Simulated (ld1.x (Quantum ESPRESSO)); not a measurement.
**A PAW potential for thorium, from input to tests**

Do these settings give a usable potential? It is generated, then checked for transferability, scattering, ghosts and hardness.

The numbers are computed with ld1.x (Quantum ESPRESSO) 7.5 (PBE, scalar-relativistic, spin-unpolarised reference atom).

1 further run of the same task is left out (set aside as unsound or not needed).

### Step 1. The design

Typed settings, in words:

- element: thorium (Th, Z = 90)
- type: PAW
- frozen core: [Xe] 4f14 5d10
- valence charge: 12
- reference configuration: 5f0 6s2 6p6 6d2 7s2 7p0
- partial waves: 6s (bound): rcut 2.40, rcutus 3.10 bohr; 7s (bound): rcut 2.40, rcutus 3.10 bohr; 6p (bound): rcut 2.45, rcutus 5.00 bohr; 7p (bound, empty): rcut 2.45, rcutus 5.00 bohr; 6d (bound): rcut 3.15, rcutus 3.75 bohr; 6d channel at 0.2 Ry: rcut 3.15, rcutus 3.75 bohr; 5f (bound, empty): rcut 1.70, rcutus 2.10 bohr; 5f channel at 0.3 Ry: rcut 1.70, rcutus 2.10 bohr
- local potential: all-electron potential smoothed inside 1.90 bohr (lloc = -1)
- core correction: not asked for
- augmentation charge: BESSEL, radius 1.65 bohr

The nodes and maxima of the atom's own shells, from an earlier all-electron run, set the scale for the radii.

All-electron outer shells of the reference configuration (PBE, scalar-relativistic, ld1.x):

| shell | level (eV) | outermost node (bohr) | outermost maximum (bohr) |
| --- | --- | --- | --- |
| 5p | -190.57 | 0.42 | 0.73 |
| 5d | -90.90 | 0.44 | 0.83 |
| 6s | -45.89 | 0.81 | 1.42 |
| 6p | -23.33 | 0.93 | 1.67 |
| 7s | -4.41 | 1.82 | 3.53 |
| 5f | -3.80 | 0.46 | 1.15 |
| 6d | -3.08 | 1.13 | 2.43 |
| 7p | -1.25 | 2.27 | 4.89 |

### Step 2. Generating the potential

Input file Th.in:

```
 &input
   title='Th', zed=90., rel=1, dft='PBE', iswitch=3,
   config='[Rn] 5f0 6d2 7s2 7p0',
   nld=4, rlderiv=5.40, eminld=-5.0, emaxld=5.0, deld=0.02
 /
 &inputp
   pseudotype=3, lpaw=.true., tm=.true., lloc=-1, rcloc=1.90,
   nlcc=.false.,
   which_augfun='BESSEL', rmatch_augfun=1.65,
   file_pseudopw='Th.UPF', file_wfcaegen='ae.wfc', file_wfcncgen='nc.wfc', file_beta='beta', file_chi='chi', file_wfcusgen='us.wfc'
 /
8
6S  1  0   2.00   0.00  2.40  3.10  0.0
7S  2  0   2.00   0.00  2.40  3.10  0.0
6P  2  1   6.00   0.00  2.45  5.00  0.0
7P  3  1   0.00   0.00  2.45  5.00  0.0
6D  3  2   2.00   0.00  3.15  3.75  0.0
6D  3  2   0.00   0.20  3.15  3.75  0.0
5F  4  3   0.00   0.00  1.70  2.10  0.0
5F  4  3   0.00   0.30  1.70  2.10  0.0
 &test
   configts(1)='5f0 6s2 6p6 6d2 7s2 7p0'
 /
```

Launch:

```
$ ld1.x < Th.in > Th.out
```

The output, Th.out (without the banner and most projector matrices):

```text
     Program LD1 v.7.5
     --------------------------- All-electron run ----------------------------

     Th
     scalar relativistic calculation

     atomic number is 90.00
     dft =PBE   lsd =0 sic =0 latt =0  beta=0.20 tr2=1.0E-14
     Exchange-correlation= PBE
                           (   1   4   3   4   0   0   0)
     mesh =1289 r(mesh) =  99.50325 a.u. xmin = -7.00 dx = 0.01250
     1 Ry =  13.60569312 eV, c = 137.03599908

     n l     nl                  e(Ry)          e(Ha)          e(eV)
     1 0     1S 1( 2.00)     -8089.5431     -4044.7715   -110063.8403
     2 0     2S 1( 2.00)     -1500.0551      -750.0275    -20409.2891
     2 1     2P 1( 6.00)     -1254.6239      -627.3120    -17070.0280
     3 0     3S 1( 2.00)      -375.9619      -187.9809     -5115.2219
     3 1     3P 1( 6.00)      -307.4729      -153.7365     -4183.3821
     4 0     4S 1( 2.00)       -94.5304       -47.2652     -1286.1518
     4 1     4P 1( 6.00)       -72.1496       -36.0748      -981.6452
     3 2     3D 1(10.00)      -246.2264      -123.1132     -3350.0809
     5 0     5S 1( 2.00)       -20.8196       -10.4098      -283.2655
     5 1     5P 1( 6.00)       -14.0063        -7.0031      -190.5651
     4 2     4D 1(10.00)       -48.9976       -24.4988      -666.6457
     6 0     6S 1( 2.00)        -3.3726        -1.6863       -45.8869
     5 2     5D 1(10.00)        -6.6807        -3.3403       -90.8955
     4 3     4F 1(14.00)       -24.2109       -12.1054      -329.4061
     6 1     6P 1( 6.00)        -1.7146        -0.8573       -23.3285
     5 3     5F 1( 0.00)        -0.2796        -0.1398        -3.8045
     6 2     6D 1( 2.00)        -0.2267        -0.1133        -3.0843
     7 0     7S 1( 2.00)        -0.3244        -0.1622        -4.4131
     7 1     7P 1( 0.00)        -0.0917        -0.0459        -1.2482

     final scf error:  5.5E-15 reached in  25 iterations

     Etot =  -52895.233354 Ry,  -26447.616677 Ha, -719676.312682 eV

     Ekin =   61732.312656 Ry,   30866.156328 Ha,  839910.901767 eV
     Encl = -133468.827397 Ry,  -66734.413699 Ha,-1815935.907054 eV
     Eh   =   19748.167878 Ry,    9874.083939 Ha,  268687.511892 eV
     Exc  =    -906.886491 Ry,    -453.443245 Ha,  -12338.819287 eV

     normalization and overlap integrals

     s(1S/1S) =  1.000000  <r> =   0.0141  <r2> =    0.0003  r(max) =   0.0084
     s(2S/2S) =  1.000000  <r> =   0.0592  <r2> =    0.0042  r(max) =   0.0498
     s(2P/2P) =  1.000000  <r> =   0.0549  <r2> =    0.0037  r(max) =   0.0423
     s(3S/3S) =  1.000000  <r> =   0.1527  <r2> =    0.0267  r(max) =   0.1405
     s(3P/3P) =  1.000000  <r> =   0.1565  <r2> =    0.0284  r(max) =   0.1441
     s(4S/4S) =  1.000000  <r> =   0.3316  <r2> =    0.1240  r(max) =   0.3167
     s(4P/4P) =  1.000000  <r> =   0.3565  <r2> =    0.1442  r(max) =   0.3371
     s(3D/3D) =  1.000000  <r> =   0.1422  <r2> =    0.0236  r(max) =   0.1165
     s(5S/5S) =  1.000000  <r> =   0.6972  <r2> =    0.5430  r(max) =   0.6621
     s(5P/5P) =  1.000000  <r> =   0.7848  <r2> =    0.6909  r(max) =   0.7318
     s(4D/4D) =  1.000000  <r> =   0.3707  <r2> =    0.1581  r(max) =   0.3371
     s(6S/6S) =  1.000000  <r> =   1.5341  <r2> =    2.6264  r(max) =   1.4193
     s(5D/5D) =  1.000000  <r> =   0.9287  <r2> =    0.9792  r(max) =   0.8292
     s(4F/4F) =  1.000000  <r> =   0.3702  <r2> =    0.1610  r(max) =   0.2975
     s(6P/6P) =  1.000000  <r> =   1.8774  <r2> =    3.9618  r(max) =   1.6698
     s(5F/5F) =  1.000000  <r> =   1.6009  <r2> =    3.2182  r(max) =   1.1476
     s(6D/6D) =  1.000000  <r> =   3.1485  <r2> =   11.7241  r(max) =   2.4295
     s(7S/7S) =  1.000000  <r> =   4.0641  <r2> =   18.6376  r(max) =   3.5349
     s(7P/7P) =  1.000000  <r> =   5.9758  <r2> =   40.9644  r(max) =   4.8924

     ------------------------ End of All-electron run ------------------------

     --------------------- Generating PAW atomic setup --------------------

      Generating local potential from pseudized AE potential:
      Matching radius rcloc =   1.9000

      Local pseudo, rcloc= 1.916 Estimated cut-off energy=     6.82 Ry

      Computing core charge for PAW:

       r > 1.25 : true rho core
       r < 1.25 : rho core = a sin(br)/r    a=  14.78  b=   2.16

      Integrated core pseudo-charge :  10.92
      Wfc-us  6S rcutus= 3.081  Estimated cut-off energy=     6.25 Ry
      Wfc-us  7S rcutus= 3.081  Estimated cut-off energy=    12.68 Ry
      Wfc-us  6P rcutus= 4.954  Estimated cut-off energy=     3.85 Ry
      Wfc-us  7P rcutus= 4.954  Estimated cut-off energy=     3.06 Ry
      Wfc-us  6D rcutus= 3.763  Estimated cut-off energy=     8.22 Ry
      Wfc-us  6D rcutus= 3.763  Estimated cut-off energy=    11.94 Ry
      Wfc-us  5F rcutus= 2.117  Estimated cut-off energy=    35.43 Ry
      Wfc-us  5F rcutus= 2.117  Estimated cut-off energy=    42.42 Ry

     Required augmentation: BESSEL   radius:    1.650000
     Suggested rho cutoff for augmentation:  55.45 Ry

     Estimated PAW energy = -965.659167 Ryd

     The PAW screened D coefficients
     3.27628     6.19020     0.00000     0.00000     0.00000     0.00000
     0.00000     0.00000
     6.19020     7.00941     0.00000     0.00000     0.00000     0.00000
     0.00000     0.00000
     0.00000     0.00000    -1.57856    -0.19510     0.00000     0.00000
     0.00000     0.00000
     0.00000     0.00000    -0.19510     0.23820     0.00000     0.00000
     0.00000     0.00000
     0.00000     0.00000     0.00000     0.00000     0.14726     0.17426
     0.00000     0.00000
     0.00000     0.00000     0.00000     0.00000     0.17426     0.16836
     0.00000     0.00000
     0.00000     0.00000     0.00000     0.00000     0.00000     0.00000
    -0.85177    -0.45947
     0.00000     0.00000     0.00000     0.00000     0.00000     0.00000
    -0.45947    -0.24196

     The PAW descreened D coefficients (US)
     7.74853    -0.32876     0.00000     0.00000     0.00000     0.00000
     0.00000     0.00000
    -0.32876    -1.60361     0.00000     0.00000     0.00000     0.00000
     0.00000     0.00000
     0.00000     0.00000    16.44364     3.01474     0.00000     0.00000
     0.00000     0.00000
     0.00000     0.00000     3.01474    -1.35665     0.00000     0.00000
     0.00000     0.00000
     0.00000     0.00000     0.00000     0.00000     2.70810     1.66101
     0.00000     0.00000
     0.00000     0.00000     0.00000     0.00000     1.66101     0.96546
     0.00000     0.00000
     0.00000     0.00000     0.00000     0.00000     0.00000     0.00000
     7.15269     4.47764
     0.00000     0.00000     0.00000     0.00000     0.00000     0.00000
     4.47764     2.83537

     ------------------- End of pseudopotential generation -------------------

     [... the all-electron block is printed once more ...]


     Computing logarithmic derivative in   5.37339

       Warning: n=3, l=1 expected 1 nodes, found 0
       Setting wfc to zero for this iteration
       (This warning will only be printed once per wavefunction)

       Zero norm: self consistency problem; state:  6 (l=  1, j=0.0)
     Computing logarithmic derivative in   5.37339
     Computing the partial wave expansion
     R is outside the sphere for l=    0 j= 0.00
     R is outside the sphere for l=    0 j= 0.00
     R is outside the sphere for l=    1 j= 0.00
     R is outside the sphere for l=    1 j= 0.00
     R is outside the sphere for l=    2 j= 0.00
     R is outside the sphere for l=    2 j= 0.00
     R is outside the sphere for l=    3 j= 0.00
     R is outside the sphere for l=    3 j= 0.00

     ---------------------- Testing the pseudopotential ----------------------

     Th
     scalar relativistic calculation

     atomic number is 90.00   valence charge is 12.00
     dft = SLA  PW   PBX  PBC   lsd =0 sic =0 latt =0  beta=0.20 tr2=1.0E-14
     mesh =1289 r(mesh) =  99.50325 xmin = -7.00 dx = 0.01250

     n l     nl             e AE (Ry)        e PS (Ry)    De AE-PS (Ry)
     4 3     5F   1( 0.00)       -0.27963       -0.27963        0.00000
     1 0     6S   1( 2.00)       -3.37263       -3.37262       -0.00000
     2 1     6P   1( 6.00)       -1.71462       -1.71456       -0.00005
     3 2     6D   1( 2.00)       -0.22669       -0.22669        0.00000
     2 0     7S   1( 2.00)       -0.32436       -0.32436        0.00000
     3 1     7P   1( 0.00)       -0.09174       -0.09174        0.00000

     eps = 7.2E-16  iter = 10

     Etot =  -52895.233354 Ry,  -26447.616677 Ha, -719676.312682 eV
     Etotps =  -965.659169 Ry,    -482.829585 Ha,  -13138.462319 eV

     Ekin =     143.061513 Ry,      71.530756 Ha,    1946.451039 eV
     Encl =    -258.001389 Ry,    -129.000695 Ha,   -3510.287728 eV
     Ehrt =      56.167174 Ry,      28.083587 Ha,     764.193338 eV
     Ecxc =    -906.886467 Ry,    -453.443234 Ha,  -12338.818969 eV

     ---------------------- End of pseudopotential test ----------------------
```

It took 3 s on 1 thread, shared host. (Generation and the later configuration tests together.)

Partial waves on a coarse radial grid (AE all-electron, PS pseudo):

| r (bohr) | 5f AE | 5f PS | 6d AE | 6d PS |
| --- | --- | --- | --- | --- |
| 0.250 | -0.3951 | 0.0032 | 0.1697 | 0.0022 |
| 0.500 | 0.1029 | 0.0441 | -0.1156 | 0.0166 |
| 0.750 | 0.6100 | 0.1739 | -0.2847 | 0.0524 |
| 1.000 | 0.8124 | 0.3847 | -0.1245 | 0.1133 |
| 1.250 | 0.8274 | 0.5891 | 0.1248 | 0.1964 |
| 1.500 | 0.7619 | 0.6886 | 0.3395 | 0.2931 |
| 1.750 | 0.6685 | 0.6618 | 0.4877 | 0.3912 |
| 2.000 | 0.5715 | 0.5717 | 0.5735 | 0.4776 |
| 2.250 | 0.4820 | 0.4820 | 0.6116 | 0.5419 |
| 2.500 | 0.4040 | 0.4040 | 0.6170 | 0.5782 |
| 2.750 | 0.3381 | 0.3381 | 0.6017 | 0.5862 |
| 3.000 | 0.2832 | 0.2832 | 0.5742 | 0.5709 |
| 3.250 | 0.2378 | 0.2378 | 0.5398 | 0.5402 |
| 3.500 | 0.2003 | 0.2003 | 0.5021 | 0.5024 |
| 3.750 | 0.1691 | 0.1691 | 0.4633 | 0.4633 |
| 4.000 | 0.1432 | 0.1432 | 0.4247 | 0.4247 |
| 4.250 | 0.1214 | 0.1214 | 0.3871 | 0.3871 |
| 4.500 | 0.1031 | 0.1031 | 0.3513 | 0.3513 |
| 4.750 | 0.0877 | 0.0877 | 0.3175 | 0.3175 |
| 5.000 | 0.0746 | 0.0746 | 0.2860 | 0.2860 |
| 5.250 | 0.0636 | 0.0636 | 0.2569 | 0.2569 |
| 5.500 | 0.0543 | 0.0543 | 0.2303 | 0.2303 |
| 5.750 | 0.0464 | 0.0464 | 0.2061 | 0.2061 |
| 6.000 | 0.0397 | 0.0397 | 0.1842 | 0.1842 |
| 6.250 | 0.0340 | 0.0340 | 0.1645 | 0.1645 |
| 6.500 | 0.0291 | 0.0291 | 0.1468 | 0.1468 |

[end of part 1 of 2]
